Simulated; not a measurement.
# Ti3W2: further runs on a relaxed guess, part 3 of 3

Aim: for this structure of Ti3W2, compute bands, density of states and charges, tighten the relaxation and compute its phonons.

DFT PBE, scalar-relativistic, plane waves, PAW.

### 5 Linear response at Γ

Input file input.yaml:

```yaml
crystal:
  lattice:
    - [0.0, 2.2837885669, 11.3271675109]
    - [1.5955426462, 0.0, 11.3271675109]
    - [1.5955426462, 2.2837885669, 0.0]
  atoms:
    - { symbol: Ti, position: [0.5, 0.5, 0.5] }
    - { symbol: Ti, position: [0.6957087364, 0.6957087364, 0.3042912636] }
    - { symbol: Ti, position: [0.3042912636, 0.3042912636, 0.6957087364] }
    - { symbol: W, position: [0.9012563174, 0.9012563174, 0.0987436826] }
    - { symbol: W, position: [0.0987436826, 0.0987436826, 0.9012563174] }
basis:
  ecutwfc: 420
kpoints:
  mp_grid: { grid: [14, 14, 14] }
hamiltonian:
  xc: pbe
scf:
  occupations: { method: fermi_dirac, width: 0.15 }
output:
  eigenvalues: true
phonons:
  method: dfpt
  eigenvectors: true
```

The run is started by

```
dft run input.yaml --threads 4 --pin off --max-ram 8192MiB --backend cpu --events-out ev --progress --plain --runs-dir out
```

Log:

```text
Warning: crystal.symmetry: narrowed to the stabiliser of the run's FFT grids — unitary ops 8 → 2. A phonons.method: dfpt run fills in the rows of the dynamical matrix that it does not solve by its symmetry operations, which is exact only for operations that map its FFT grids onto themselves: filled in by any other, the frequencies could depend on the order in which like atoms are typed, or, by more than the grids' own error, on where the crystal sits among the grids' points. Excluded: 6 operations. The run can therefore solve more perturbations, solve them on more k-points, or both, and cost more. What has been solved is averaged at the end over the group as it would stand without this narrowing, so modes that an excluded operation of that group ties stay degenerate at the zone centre, at a listed wavevector and on phonons.qmesh. The frequencies solved at two wavevectors that only an excluded operation relates can part slightly; on phonons.qmesh the dispersion is of the mean of their matrices. The dense grid has 80×80×20 points. For the rotation: 6 operations, which mix axes that have unlike numbers of points; another cutoff seldom mends that. The grid is laid along the cell's vectors as typed: typing the cell on vectors that the crystal's rotations map onto one another may mend it. phonons.method: fd is no sure way round: it reduces its displacements by the same operations, its group is not narrowed and it draws no notice of that. dft run --dry-run shows the grid and draws this notice; the count of symmetry operations that it prints for the crystal is that of the run's own SCF. More: phonons.method in the input reference, under Limitations
Warning: RAYON_NUM_THREADS=4 ignored (pool sized by the plan → 4); use --threads N
band count auto-derived: 40 (N_el = 64.0; filled up to band 32; 39 by the electrons, moments and atoms)
Engine: dft, x86_64-unknown-linux-gnu
Pseudopotentials: kind: paw
Pseudopotential: Ti, paw, valence charge 12, recommended cutoff 420 eV (normal), Ti.paw
Pseudopotential: W, paw, valence charge 14, recommended cutoff 420 eV (normal), W.paw
Functional definition: PBE
  parameter kappa = 0.804
  parameter beta = 0.06672455060314922
  exchange = pbe_x(kappa = kappa, mu = beta*pi^2/3)
  correlation = pbe_c(beta = beta)
Crystal: 5 atoms, lattice volume = 82.550 Å³
Basis set: ecut = 420 eV, 1627 PW (Γ), exchange–correlation on 160×160×40 points (8 copies of the dense FFT grid, shifted against one another)
Bands: 40, of which v1, the nominal top of the filled ones, is band 32 counted from 1 (31 counted from 0)
Symmetry: 8 space group operations
k-points: 1376 of 2744 (irreducible under 1 space group operation, time reversal used)
Non-local potential: Ti, projectors of the file, l = 0: 3, l = 1: 2, l = 2: 3, l = 3: 1
Non-local potential: W, projectors of the file, l = 0: 3, l = 1: 2, l = 2: 2, l = 3: 1
PAW form: soft (Blöchl's): semilocal exchange-correlation on the pseudo side does not see the compensation charge
PAW one-centre angular grid: Ti, 590 points (default); XC on 64 Gauss nodes
PAW one-centre angular grid: W, 590 points (default); XC on 64 Gauss nodes
Initial density: superposition of atomic densities (neutral atoms: chi_scale 0, normalization atom), corrected by the library's trained network
Initial wavefunctions: pseudopotential atomic-orbital guess
Functional: x = pbe(κ = 0.804, μ = 0.2195149727645171), c = pbe(β = 0.06672455060314922)
SCF iter   1: F=—  HF=-28268.861680 eV  |F-HF|=—  |Δ(HF+E_count)|=         —  Δρ=7.95e-3  dr2=4.25e-1  ethr=1.77e-3  ⟨swp⟩=4.0  Hψ=204404  notcnv=0
preconditioner: auto → Kerker (q_TF=auto, 2.615 Å⁻¹)  [metal: Δε(μ)=0.001 eV  Ē_g=3.724 eV  σ=0.150 eV  W_gap=0.00  n_scr=24 (ndim 8)  ℏωp=20.0 eV  f_vac=0.000  D(μ)=7.66/eV (n_scr^D=94)]
SCF iter   2: F=—  HF=-28268.852756 eV  |F-HF|=—  |Δ(HF+E_count)|=   8.92e-3  Δρ=3.63e-3  dr2=8.47e-2  ethr=6.64e-4  ⟨swp⟩=1.0  Hψ=66049  notcnv=0
SCF iter   3: F=—  HF=-28268.850446 eV  |F-HF|=—  |Δ(HF+E_count)|=   2.31e-3  Δρ=5.17e-4  dr2=2.01e-4  ethr=1.32e-4  ⟨swp⟩=1.0  Hψ=55045  notcnv=0
SCF iter   4: F=—  HF=-28268.850434 eV  |F-HF|=—  |Δ(HF+E_count)|=   1.23e-5  Δρ=8.89e-5  dr2=8.32e-6  ethr=3.13e-7  ⟨swp⟩=2.0  Hψ=72159  notcnv=0
SCF iter   5: F=—  HF=-28268.850432 eV  |F-HF|=—  |Δ(HF+E_count)|=   1.70e-6  Δρ=2.32e-5  dr2=6.52e-7  ethr=1.30e-8  ⟨swp⟩=2.5  Hψ=84225  notcnv=0
SCF iter   6: F=—  HF=-28268.850475 eV  |F-HF|=—  |Δ(HF+E_count)|=   4.36e-5  Δρ=5.73e-6  dr2=2.78e-8  ethr=1.02e-9  ⟨swp⟩=2.1  Hψ=80998  notcnv=0
SCF iter   7: F=—  HF=-28268.850475 eV  |F-HF|=—  |Δ(HF+E_count)|=   1.56e-9  Δρ=1.24e-6  dr2=2.36e-9  ethr=4.34e-11  ⟨swp⟩=2.9  Hψ=100237  notcnv=0
SCF iter   8: F=—  HF=-28268.850475 eV  |F-HF|=—  |Δ(HF+E_count)|=  2.18e-11  Δρ=2.12e-7  dr2=3.65e-11  ethr=3.69e-12  ⟨swp⟩=1.1  Hψ=57051  notcnv=0
SCF iter   9: F=-28268.850475 eV  HF=-28268.850475 eV  |F-HF|=7.28e-12  |Δ(HF+E_count)|=  9.46e-11  Δρ=4.62e-8  dr2=1.28e-12  ethr=1.00e-12  ⟨swp⟩=6.4  Hψ=230958  notcnv=0
the search or the solves at the SCF's close seem to have found levels that the self-consistency loop had missed (the run counts 2). By its estimate they hold under 1e-12 electrons; where the run keeps them, the occupations were computed again with them
SCF 1 converged in 9 iterations: F = -28268.850475 eV  dr2 = 1.28e-12
DFPT response loops at Γ: preconditioner auto → Kerker (q_TF=auto, 2.615 Å⁻¹) (partly filled bands, converged f_vac=0.000); β = 1.00, the filter's whole step (`scf.mixing.beta` (0.50) is not read by the response loops under this deck's `scf.mixing.preconditioner`; to damp them name `kerker` or `kerker_dos`, under which they read `scf.mixing.beta`, and type it under 1.00, their step now; both keys bind the ground state too); Broyden in place of MSR1
the response loops of the zone centre start from zero, take more passes and end by a threshold: the memory limit or budget leaves too little room for the subspace of the ground state's own states beside the solves, or none could be made (phonons.method)
```

Wall time 65 min (4 threads of Intel Xeon at 2.70GHz, shared host).

The run hit its time limit, so its numbers aren't used.

### 6 Summary of results

This closing draws on all 3 parts.

```
                 quantity                         value
                      gap                  none (metal)
states at the Fermi level          8.44 per eV per cell
            Bader charges  Ti +0.47 to +0.90, W -0.92 e
```

**Reading.** It comes out metallic. Of the projected weight within 0.25 eV of the Fermi level, the largest part is Ti 3d (73 %). Charge transfer between the atoms is moderate (Bader charges up to 0.9 e). These runs have no spin-orbit coupling; with W it would split and shift bands.
